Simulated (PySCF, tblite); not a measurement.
# C6H15AsSi: geometry, infrared bands and NMR shifts

Wanted: the infrared bands and NMR shifts of C6H15AsSi (`C[SiH2][C@@H]1CCCC[AsH]1`), by calculation.

Programs: tblite 0.8.0 and PySCF 2.14.0, with density-fitted response routines of our own. Each step states its level of theory. These are calculated values for one molecule in the gas phase, unless marked as measured. Atoms count from 0, in the outputs and in this text.

### Step 1. The starting structure

23 atoms, charge 0, multiplicity 1; geometry from: force field or distance geometry start.

Bonds of the start (Å): C0–Si1 1.86, Si1–C2 1.86, C2–C3 1.51, C3–C4 1.50, C4–C5 1.50, C5–C6 1.53, C6–As7 1.99, As7–C2 1.98, C0–H8 1.11, C0–H9 1.11, C0–H10 1.12, Si1–H11 1.47, Si1–H12 1.45, C2–H13 1.11, C3–H14 1.11, C3–H15 1.12, C4–H16 1.11, C4–H17 1.13, C5–H18 1.12, C5–H19 1.09, C6–H20 1.11, C6–H21 1.10, As7–H22 1.57.

### Step 2. Relaxing the molecule with GFN2-xTB

The job: settings as JSON, then the geometry in Å.

```
{"job": {"kind": "relax", "xc": "GFN2-xTB", "basis": "xTB"}, "charge": 0, "multiplicity": 1}
C      2.840600     0.976900     0.106500
Si     2.219300    -0.779400     0.047400
C      0.418500    -0.921700     0.488300
C     -0.328900    -1.087700    -0.814500
C     -1.788700    -0.771400    -0.750400
C     -2.107800     0.668900    -0.464800
C     -2.074800     0.886000     1.045100
As    -0.158400     0.663500     1.517000
H      2.340400     1.615700    -0.657000
H      3.933600     0.920700    -0.048100
H      2.589800     1.376900     1.122800
H      3.015600    -1.653800     0.928400
H      2.363800    -1.244100    -1.313300
H      0.281900    -1.791700     1.162400
H      0.193300    -0.558900    -1.636100
H     -0.257000    -2.183800    -1.044700
H     -2.375700    -1.447100    -0.089700
H     -2.191100    -0.972000    -1.784700
H     -1.297800     1.336300    -0.855100
H     -3.096700     0.956100    -0.816400
H     -2.692500     0.141600     1.590800
H     -2.408400     1.922500     1.226800
H      0.576300     1.973500     1.049400
```

Launch:

```sh
> OMP_NUM_THREADS=1 python probes_run.py task.json out
```

The driver reads the jobs from task.json and runs them one after another.

Output:

```text
step      E/eV     max force
  0    -667.67593    2.847
  1    -668.00232    2.135
  2    -668.26422    1.046
  3    -668.40468    0.934
  4    -668.47840    0.806
  5    -668.51800    0.614
  6    -668.55636    0.410
  7    -668.58165    0.390
  8    -668.60294    0.422
  9    -668.61767    0.348
 10    -668.62653    0.213
 11    -668.63451    0.227
 12    -668.64250    0.337
 13    -668.65149    0.352
 14    -668.66038    0.247
 15    -668.66775    0.174
 16    -668.67357    0.176
 17    -668.67975    0.216
 18    -668.68760    0.225
 19    -668.69585    0.204
 20    -668.70354    0.173
 21    -668.71101    0.182
 22    -668.71866    0.256
 23    -668.72656    0.242
 24    -668.73405    0.189
 25    -668.74016    0.180
 26    -668.74604    0.226
 27    -668.75311    0.269
 28    -668.76062    0.247
 29    -668.76755    0.192
 30    -668.77382    0.185
 31    -668.78037    0.254
 32    -668.78878    0.306
 33    -668.79824    0.252
 34    -668.80602    0.184
 35    -668.81188    0.176
 36    -668.81745    0.179
 37    -668.82399    0.226
 38    -668.83115    0.201
 39    -668.83721    0.167
 40    -668.84153    0.161
 41    -668.84445    0.146
 42    -668.84730    0.173
 43    -668.84963    0.117
 44    -668.85193    0.089
 45    -668.85290    0.083
 46    -668.85513    0.078
 47    -668.85670    0.094
 48    -668.85829    0.101
 49    -668.85957    0.071
 50    -668.86087    0.068
 51    -668.86219    0.108
 52    -668.86368    0.119
 53    -668.86513    0.090
 54    -668.86635    0.081
 55    -668.86739    0.064
 56    -668.86847    0.104
 57    -668.86968    0.120
 58    -668.87079    0.088
 59    -668.87153    0.058
 60    -668.87202    0.052
 61    -668.87251    0.056
 62    -668.87313    0.072
 63    -668.87373    0.058
 64    -668.87415    0.048
 65    -668.87441    0.042
 66    -668.87465    0.036
 67    -668.87493    0.046
 68    -668.87522    0.043
 69    -668.87544    0.034
 70    -668.87560    0.036
 71    -668.87576    0.033
 72    -668.87596    0.040
 73    -668.87617    0.042
 74    -668.87635    0.030
 75    -668.87649    0.026
 76    -668.87663    0.027
 77    -668.87681    0.037
 78    -668.87698    0.035
 79    -668.87712    0.026
 80    -668.87725    0.028
 81    -668.87740    0.030
 82    -668.87758    0.036
 83    -668.87777    0.032
 84    -668.87793    0.027
 85    -668.87807    0.031
 86    -668.87823    0.031
 87    -668.87843    0.035
 88    -668.87863    0.030
 89    -668.87877    0.023
 90    -668.87887    0.022
 91    -668.87896    0.021
 92    -668.87902    0.018
 93    -668.87908    0.018
 94    -668.87917    0.019
 95    -668.87929    0.027
 96    -668.87940    0.026
 97    -668.87950    0.021
 98    -668.87958    0.022
 99    -668.87969    0.027
100    -668.87987    0.040
101    -668.88006    0.039
102    -668.88023    0.022
103    -668.88034    0.024
104    -668.88044    0.023
105    -668.88057    0.036
106    -668.88080    0.039
107    -668.88101    0.031
108    -668.88119    0.032
109    -668.88135    0.029
110    -668.88155    0.040
111    -668.88176    0.034
112    -668.88188    0.035
113    -668.88193    0.033
114    -668.88200    0.018
115    -668.88206    0.016
116    -668.88215    0.016
117    -668.88222    0.014
118    -668.88229    0.015
119    -668.88232    0.014
120    -668.88236    0.014
121    -668.88239    0.014
122    -668.88242    0.013
123    -668.88247    0.017
124    -668.88254    0.022
125    -668.88265    0.022
126    -668.88274    0.020
127    -668.88282    0.020
128    -668.88291    0.023
129    -668.88305    0.029
130    -668.88325    0.030
131    -668.88347    0.031
132    -668.88370    0.027
133    -668.88392    0.034
134    -668.88413    0.039
135    -668.88427    0.027
136    -668.88439    0.032
137    -668.88449    0.021
138    -668.88464    0.020
139    -668.88473    0.021
140    -668.88485    0.025
141    -668.88494    0.026
142    -668.88505    0.022
143    -668.88515    0.022
144    -668.88524    0.022
145    -668.88530    0.017
146    -668.88535    0.018
147    -668.88541    0.017
148    -668.88549    0.020
149    -668.88556    0.018
150    -668.88560    0.012
151    -668.88563    0.013
152    -668.88567    0.014
153    -668.88572    0.020
154    -668.88578    0.020
155    -668.88583    0.015
156    -668.88586    0.009
```

Relaxation path: (not every step is listed)

```csv
step,energy from step 0 (eV),largest force (eV/Å)
0,0.0000,2.8471
1,-0.3264,2.1347
2,-0.5883,1.0459
3,-0.7287,0.9341
4,-0.8025,0.8061
5,-0.8421,0.6142
6,-0.8804,0.4102
7,-0.9057,0.3901
8,-0.9270,0.4222
22,-1.0427,0.2558
36,-1.1415,0.1786
50,-1.1849,0.0681
64,-1.1982,0.0483
78,-1.2011,0.0352
92,-1.2031,0.0178
106,-1.2049,0.0394
120,-1.2064,0.0137
134,-1.2082,0.0387
148,-1.2096,0.0198
151,-1.2097,0.0131
152,-1.2097,0.0143
153,-1.2098,0.0195
154,-1.2098,0.0201
155,-1.2099,0.0148
156,-1.2099,0.0092
```

Close pairs (by a distance rule), those that changed most:

```
   bond  before (Å)  after (Å)  change (Å)
As7–H22       1.573      1.514      -0.059
 Si1–C2       1.859      1.911      +0.052
 C0–Si1       1.864      1.899      +0.035
 C4–H17       1.128      1.094      -0.034
  C3–C4       1.495      1.528      +0.033
 C0–H10       1.121      1.089      -0.032
Si1–H12       1.445      1.474      +0.029
  C0–H8       1.114      1.087      -0.027
```

The final coordinates are the input of the step that follows.

### Step 3. Harmonic vibrations with GFN2-xTB

The job: settings as JSON, then the geometry in Å.

```
{"job": {"kind": "ir", "xc": "GFN2-xTB", "basis": "xTB"}, "charge": 0, "multiplicity": 1}
C      3.109997     0.745757    -0.070234
Si     2.290285    -0.908960     0.371759
C      0.390178    -0.715665     0.440896
C     -0.249527    -0.672807    -0.942320
C     -1.776537    -0.701210    -0.904861
C     -2.374733     0.574861    -0.319921
C     -2.064525     0.742796     1.160177
As    -0.126612     0.845917     1.559130
H      2.773829     1.114075    -1.035838
H      4.190399     0.650510    -0.111469
H      2.868456     1.500461     0.676918
H      2.761673    -1.352383     1.695111
H      2.625137    -1.922478    -0.644463
H      0.000750    -1.593319     0.975096
H      0.072344     0.234678    -1.465030
H      0.099253    -1.528773    -1.530966
H     -2.109576    -1.562038    -0.317239
H     -2.152287    -0.831747    -1.924053
H     -1.983160     1.435090    -0.874397
H     -3.460399     0.557345    -0.466075
H     -2.476842    -0.100616     1.725543
H     -2.552255     1.647783     1.538287
H      0.139397     1.867707     0.474029
```

Output:

```text
mode    cm-1     km/mol
  1      36.5      0.32
  2      78.5      0.08
  3     123.8      0.50
  4     136.9      0.05
  5     167.3      0.25
  6     194.9      0.66
  7     238.4      3.10
  8     290.7      0.32
  9     334.5      2.47
 10     356.6      5.47
 11     454.4     44.15
 12     472.1     15.94
 13     518.7     47.13
 14     543.0     35.86
 15     585.9     11.62
 16     679.2    114.93
 17     700.0     34.91
 18     723.3     37.85
 19     740.6     45.04
 20     757.6    157.33
 21     793.6     39.00
 22     812.6     70.33
 23     824.3     84.29
 24     837.7    287.78
 25     874.8     13.24
 26     906.2     10.21
 27     942.6     21.07
 28     995.9      4.64
 29    1022.7     25.63
 30    1074.6      8.49
 31    1101.0     13.94
 32    1104.0     14.71
 33    1135.5      0.52
 34    1179.9      6.11
 35    1220.5      4.51
 36    1249.1      0.57
 37    1272.1      2.19
 38    1286.6      1.52
 39    1346.9      0.38
 40    1354.4      1.36
 41    1360.3      5.99
 42    1363.1     14.90
 43    1457.0      0.03
 44    1475.5      0.92
 45    1483.1      0.57
 46    1484.9      0.10
 47    1488.7      3.75
 48    1498.9      0.76
 49    1849.0    707.88
 50    2171.9    408.38
 51    2176.2    296.13
 52    2863.3     58.07
 53    2903.7     51.58
 54    2913.4     58.22
 55    2918.4     64.70
 56    2923.1     53.13
 57    2932.4     32.84
 58    2937.1     76.30
 59    2948.2    131.85
 60    2961.0     80.48
 61    3001.5     33.56
 62    3029.9     24.99
 63    3047.6     28.17
```

The strongest bands and the atoms that carry them (share of the mass-weighted mode):

| cm⁻¹ | km/mol | atoms |
| --- | --- | --- |
| 679 | 114.9 | H12 35 %, H11 32 %, H9 10 % |
| 758 | 157.3 | H12 43 %, H11 41 % |
| 824 | 84.3 | H8 35 %, H10 31 %, C0 17 % |
| 838 | 287.8 | H9 33 %, Si1 14 %, C0 12 %, H10 11 % |
| 1849 | 707.9 | H22 98 % |
| 2172 | 408.4 | H12 95 % |
| 2176 | 296.1 | H11 95 % |
| 2948 | 131.8 | H16 42 %, H17 28 %, H18 10 % |

### Step 4. NMR shieldings: PBE0/pcSseg-1

Settings changed since step 3:

```diff
@@ -1,2 +1,2 @@
-{"job": {"kind": "ir", "xc": "GFN2-xTB", "basis": "xTB"}, "charge": 0, "multiplicity": 1}
+{"job": {"kind": "nmr", "xc": "PBE0", "basis": "pcSseg-1"}, "charge": 0, "multiplicity": 1}
 C      3.109997     0.745757    -0.070234
```

With the program's defaults for keys left out, this is: GIAO PBE0/pcSseg-1 NMR shielding, non-relativistic, gas phase.

Output:

```text
coarse grid: 81904 points
cycle   1  E = -2762.0058086141  dE = -2.284e-01  |g| = 8.286e-01  |ddm| = 4.330e+00
cycle   2  E = -2761.9684281014  dE =  3.738e-02  |g| = 7.921e-01  |ddm| = 1.051e+00
cycle   3  E = -2762.0768136081  dE = -1.084e-01  |g| = 1.621e-01  |ddm| = 7.583e-01
cycle   4  E = -2762.0832708822  dE = -6.457e-03  |g| = 4.634e-02  |ddm| = 1.999e-01
cycle   5  E = -2762.0837510548  dE = -4.802e-04  |g| = 1.054e-02  |ddm| = 4.944e-02
cycle   6  E = -2762.0837802576  dE = -2.920e-05  |g| = 2.329e-03  |ddm| = 1.254e-02
cycle   7  E = -2762.0837813196  dE = -1.062e-06  |g| = 9.380e-04  |ddm| = 3.038e-03
final grid: 172832 points
cycle   8  E = -2762.0837943695  dE =  8.430e-08  |g| = 1.299e-03  |ddm| = 3.600e-03
cycle   9  E = -2762.0837938187  dE =  5.508e-07  |g| = 1.929e-03  |ddm| = 3.127e-03
cycle  10  E = -2762.0837948182  dE = -9.995e-07  |g| = 1.020e-04  |ddm| = 1.913e-03
cycle  11  E = -2762.0837948208  dE = -2.575e-09  |g| = 1.666e-05  |ddm| = 1.167e-04
cycle  12  E = -2762.0837948209  dE = -5.411e-11  |g| = 5.913e-06  |ddm| = 2.391e-05
converged SCF energy = -2762.0837948209

GIAO shielding tensors (ppm)
atom      isotropic    diamagn.    paramagn.     s11        s22        s33       span
  0 C      196.014     253.193     -57.179    190.914    194.764    202.364     11.450
  1 Si     383.383     880.336    -496.953    345.803    379.847    424.498     78.695
  2 C      164.648     252.956     -88.308    149.367    169.051    175.525     26.158
  3 C      148.322     247.875     -99.553    139.871    152.472    152.624     12.753
  4 C      151.343     246.750     -95.408    142.466    153.091    158.471     16.004
  5 C      150.874     246.547     -95.673    140.961    150.759    160.900     19.938
  6 C      160.833     248.305     -87.472    150.698    165.199    166.602     15.904
  7 As    1456.350    2875.189   -1418.839   1386.784   1442.962   1539.304    152.520
  8 H       31.553      32.028      -0.475     26.517     30.499     37.644     11.127
  9 H       31.690      27.096       4.594     26.683     27.646     40.741     14.058
 10 H       31.514      31.305       0.209     25.596     31.870     37.077     11.481
 11 H       27.383      29.163      -1.780     23.592     25.495     33.062      9.470
 12 H       27.526      29.384      -1.858     23.638     25.780     33.160      9.523
 13 H       30.838      33.319      -2.482     27.184     29.059     36.270      9.086
 14 H       30.098      33.238      -3.140     26.486     30.000     33.808      7.322
 15 H       29.436      32.152      -2.716     23.192     29.055     36.062     12.870
 16 H       30.345      31.304      -0.959     27.016     28.413     35.606      8.590
 17 H       29.674      30.005      -0.331     24.353     27.769     36.900     12.547
 18 H       30.068      30.749      -0.682     27.266     27.932     35.006      7.740
 19 H       29.343      28.381       0.962     23.870     27.268     36.891     13.021
 20 H       30.246      30.630      -0.385     26.116     28.020     36.601     10.485
 21 H       29.924      29.649       0.275     24.211     27.644     37.918     13.706
 22 H       28.328      32.014      -3.686     22.917     25.943     36.126     13.209
```

Run time: 2.2 min. Hardware: 1 thread of Arm Neoverse N1, shared host; peak memory 1.1 GiB.

Shifts follow as δ = σ(reference) − σ, with reference shieldings (ppm) from runs at the same level and on the same kind of geometry: 1H TMS 31.72, 13C TMS 186.9, 29Si TMS 349.2, 75As AsH3 1989. The references are single molecules in the gas phase. Shifts against hydride references such as AlH4− lie on their own scale. Atoms listed in one row are averaged.

```
      atoms                                                 environment  σ (ppm)  δ (ppm)
         C3                                           sp3 CH2 in a ring    148.3     38.6
         C5                                           sp3 CH2 in a ring    150.9     36.1
         C4                                           sp3 CH2 in a ring    151.3     35.6
         C6                                        sp3 CH2 bonded to As    160.8     26.1
         C2                                  sp3 CH bonded to As and Si    164.6     22.3
         C0                                  methyl carbon bonded to Si    196.0     -9.1
        H11                         hydrogen on a silicon bonded to 2 C    27.38     4.33
        H12                         hydrogen on a silicon bonded to 2 C    27.53     4.19
        H22  hydrogen on an arsenic bonded to 2 C, in a 6-membered ring    28.33     3.39
        H19                            hydrogen on an sp3 CH2 in a ring    29.34     2.37
        H15                            hydrogen on an sp3 CH2 in a ring    29.44     2.28
        H17                            hydrogen on an sp3 CH2 in a ring    29.67     2.04
        H21                         hydrogen on an sp3 CH2 bonded to As    29.92     1.79
        H18                            hydrogen on an sp3 CH2 in a ring    30.07     1.65
        H14                            hydrogen on an sp3 CH2 in a ring    30.10     1.62
        H20                         hydrogen on an sp3 CH2 bonded to As    30.25     1.47
        H16                            hydrogen on an sp3 CH2 in a ring    30.34     1.37
        H13                   hydrogen on an sp3 CH bonded to As and Si    30.84     0.88
H8, H9, H10                    hydrogen on a methyl carbon bonded to Si    31.59     0.13
        Si1                                  silicon bonded to 2 C, 2 H    383.4    -34.2
        As7              arsenic bonded to 2 C, H, in a 6-membered ring     1456      532
```

Charges from the same density, by scheme (e):

```
atoms  Mulliken    IAO  Hirshfeld  ESP fit
   C0     -0.64  -0.71      -0.21    -0.47
  Si1      0.69   0.75       0.33     0.46
   C2     -0.69  -0.55      -0.16    -0.22
   C3     -0.18  -0.25      -0.08    -0.19
   C4     -0.19  -0.25      -0.07    -0.03
   C5     -0.21  -0.25      -0.07    -0.05
   C6     -0.36  -0.43      -0.12     0.07
  As7      0.12   0.34       0.16    -0.26
```

Mayer bond orders: C0–Si1 0.96, Si1–C2 0.85, C2–C3 0.98, C3–C4 1.05, C4–C5 1.04, C5–C6 1.01, C6–As7 1.00, As7–C2 0.98.

Ring of atoms C2, C3, C4, C5, C6, As7: NICS(0) -1.1, NICS(1) -1.6, NICS(1)zz 5.9 ppm (means of both faces).

The fields below are evaluated on a grid from the run's orbitals.

Frontier orbitals at PBE0/pcSseg-1, with the share of their density that lies nearest to each atom:

| orbital | energy (eV) | lies on |
| --- | --- | --- |
| HOMO | -6.74 | As7 58 %; C2, C6 about 8 % each; H22 8 % |
| LUMO | 0.77 | As7 31 %; C6 11 %; H10, H22 about 10 % each |

ELF in a plane through or near 9 of the atoms.

Values, 10 rows by 14 columns:
```
0.00 0.00 0.00 0.00 0.00 0.00 0.00 0.00 0.00 0.00 0.00 0.00 0.00 0.00
0.00 0.00 0.00 0.00 0.00 0.00 0.01 0.02 0.00 0.00 0.00 0.00 0.00 0.00
0.00 0.00 0.00 0.20 0.84 0.01 0.40 0.67 0.03 0.46 0.41 0.00 0.00 0.00
0.00 0.00 0.23 0.52 1.00 0.25 0.86 0.98 0.11 0.22 0.05 0.00 0.00 0.00
0.00 0.02 0.99 0.90 0.35 0.16 0.09 0.31 0.08 0.62 0.74 0.76 0.00 0.00
0.00 0.00 0.87 0.55 0.81 0.26 0.12 0.44 0.26 0.54 0.98 0.99 0.00 0.00
0.00 0.00 0.00 0.04 0.41 0.12 0.27 0.62 0.81 0.62 0.03 0.01 0.00 0.00
0.00 0.00 0.00 0.49 0.96 0.08 0.95 0.99 0.12 0.90 0.19 0.00 0.00 0.00
0.00 0.00 0.00 0.01 0.13 0.01 0.19 0.52 0.00 0.05 0.00 0.00 0.00 0.00
0.00 0.00 0.00 0.00 0.00 0.00 0.00 0.00 0.00 0.00 0.00 0.00 0.00 0.00
```
The map spans 13.5 Å across and 9.5 Å up, centred on the molecule. Atoms in the plane (x, y in Å): C0 (-3.1, 0.6), C3 (0.2, -1.1), C4 (1.8, -1.1), C5 (2.4, 0.2), H9 (-4.2, 0.6), H10 (-2.8, 1.7), H15 (-0.1, -2.1), H19 (3.5, 0.1), H22 (-0.1, 1.8).

log10 of the density (e/Å³) in the same plane.

Ten even steps from '0' (-4.0) to '9' (1.4):
```
0000000000000000000000000000
0000000000000110000000000000
0000000000112222211110000000
0000001222223333323321000000
0000123444344554444432100000
0001234565445665455543100000
0012446776556776555543210000
0013566776545665566654320000
0024577876545555577765431000
0023567776555555579877531000
0013456666555666677776531000
0002344555556787777655421000
0001234555556797787644210000
0000124455446777777643100000
0000123444445775566542100000
0000113343345654455432000000
0000012222223443233211000000
0000001111112221111100000000
0000000000000000000000000000
0000000000000000000000000000
```
The map spans 13.5 Å across and 9.5 Å up, centred on the molecule. Atoms in the plane (x, y in Å): C0 (-3.1, 0.6), C3 (0.2, -1.1), C4 (1.8, -1.1), C5 (2.4, 0.2), H9 (-4.2, 0.6), H10 (-2.8, 1.7), H15 (-0.1, -2.1), H19 (3.5, 0.1), H22 (-0.1, 1.8).

On the surface of density 0.002 e/bohr³ the electrostatic potential runs from -0.93 V near As7 to 0.69 V near H13.

### Step 5. Outcome

| quantity | value |
| --- | --- |
| strongest single infrared mode (GFN2-xTB) | 1849 cm⁻¹, 708 km/mol |
| zero-point energy (GFN2-xTB) | 118.2 kcal/mol |
| 13C shifts against TMS (PBE0/pcSseg-1) | 38.6, 36.1, 35.6, 26.1, 22.3, -9.1 ppm |
| 1H shifts against TMS (PBE0/pcSseg-1, means over atoms taken as alike) | 4.33, 4.19, 3.39, 2.37, 2.28, 2.04, 1.79, 1.65, 1.62, 1.47, 1.37, 0.88, 0.13 ppm |
| 29Si shifts against TMS (PBE0/pcSseg-1) | -34.2 ppm |
| 75As shifts against AsH3 (PBE0/pcSseg-1) | 532 ppm |
| surface potential, least and greatest | -0.93 V and 0.69 V |

The optimisation took 156 steps and gained 1.210 eV; among the close pairs (by a distance rule), As7–H22 changed most, from 1.573 to 1.514 Å. No mode is imaginary among the 63: a minimum at this level. The strongest single mode, at 1849 cm⁻¹, moves mainly H22. GFN2-xTB is a fitted tight-binding method: band positions and strengths are rough. Its intensities can rank the bands wrongly. At PBE0/pcSseg-1: Shielding is most anisotropic at As7 (span 153 ppm, paramagnetic term -1419 ppm). Spin-orbit coupling is left out, which matters for shieldings and couplings at and beside the heavy atoms.
